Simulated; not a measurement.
**TbO2, fluorite type at fixed geometry**

The system is TbO2, fluorite type, a known structure type filled with other elements, at an estimated volume. Wanted, at the geometry given: its forces and stress, its levels, and how its atoms share the electrons.

Method: DFT, r2SCAN, no spin polarisation, plane waves, PAW.

1 further run of the same task is left out (set aside as unsound or not needed).

**1. Geometry**

The structure is cubic, space group Fm-3m (No. 225). Conventional cell: a = 5.040 Å, b = 5.040 Å, c = 5.040 Å, α = 90.00°, β = 90.00°, γ = 90.00°. Tb (site symmetry m-3m) has 8 O at 2.18 Å as nearest neighbours. O (site symmetry -43m) is surrounded by 4 Tb at 2.18 Å.

In its conventional cell, by symmetry (the run takes the cell typed in the input):

```cif
data_structure
_symmetry_space_group_name_H-M 'Fm-3m'
_symmetry_Int_Tables_number 225
_cell_length_a 5.0405
_cell_length_b 5.0405
_cell_length_c 5.0405
_cell_angle_alpha 90.000
_cell_angle_beta 90.000
_cell_angle_gamma 90.000
_cell_volume 128.06
loop_
_atom_site_label
_atom_site_type_symbol
_atom_site_symmetry_multiplicity
_atom_site_Wyckoff_symbol
_atom_site_fract_x
_atom_site_fract_y
_atom_site_fract_z
_atom_site_occupancy
Tb1 Tb 4 a 0.00000 0.00000 0.00000 1
O1 O 8 c 0.25000 0.75000 0.75000 1
```

The run starts from a saved solution of this cell (checkpoint.read), perhaps found on another mesh. A search with spin found a lower state; this run holds spin off, which is a constraint.

**2. The run**

Input file input.yaml:

```yaml
crystal:
  lattice:
    - [0.0, 2.5202411, 2.5202411]
    - [2.5202411, 0.0, 2.5202411]
    - [2.5202411, 2.5202411, 0.0]
  atoms:
    - { symbol: Tb, position: [0.0, 0.0, 0.0] }
    - { symbol: O, position: [0.25, 0.25, 0.25] }
    - { symbol: O, position: [0.75, 0.75, 0.75] }
  symmetry: { detect: false, time_reversal: true }
kpoints:
  mp_grid: { grid: [8, 8, 8], shift: [0, 0, 0] }
magnetization:
  spin_polarized: false
scf:
  occupations: { method: gaussian, width: 0.064 }
  lower_state_search: "off"
  max_iter: 200
hamiltonian:
  pseudopotentials: { kind: paw }
  xc: r2scan
basis:
  ecutwfc: 500
  fft_grid_basis: typed
output:
  forces: true
  stress: true
  eigenvalues: true
  bader: true
  populations: true
  elf: true
  write_potential: true
  volumetric_format: npy
  dos:
    e_range: [-12, 8]
    de: 0.05
    projected: { site_lists: { O: [O], Tb: [Tb] } }
checkpoint:
  read: saved_state
```

What does the calculation give? Wanted: above the lowest state of the earlier search; largest force; pressure; character; Bader charges.

The runs gave:

| quantity | value |
| --- | --- |
| above the lowest state of the earlier search | about 2400 meV/atom |
| largest force | 0.002 eV/Å |
| pressure | 33.8 GPa |
| character | metal |
| density of states, mean within 0.25 eV of the Fermi level | 3.7 per eV per cell |
| Bader charges | Tb +2.18, O -1.09 e |

With spin held off this is not the lowest state, so what follows is not the ground state's. Bands cross the Fermi level: a metal; within 0.25 eV of the Fermi level the density of states averages 3.7 per eV per cell, mostly Tb f (64 %) and O p (32 %). Open 4f shells without U or exact exchange sit at the Fermi level and can make a metal of an insulator. Semilocal functionals often make such open-shell compounds metallic where a U or a hybrid opens a gap. Tb loses most charge (+2.18 e on average) and O gains most (-1.09 e). At 33.8 GPa the cell is compressed and would expand, and unequal principal stresses would change its shape. Forces are small, so the positions are close to relaxed.

Caveats: an odd count of electrons without spin polarisation forces a partly filled band; open f shell without moments.

Run time: the run behind this (3 atoms in its input) took 1.7 min on one thread (processor not recorded). The program was a development build.
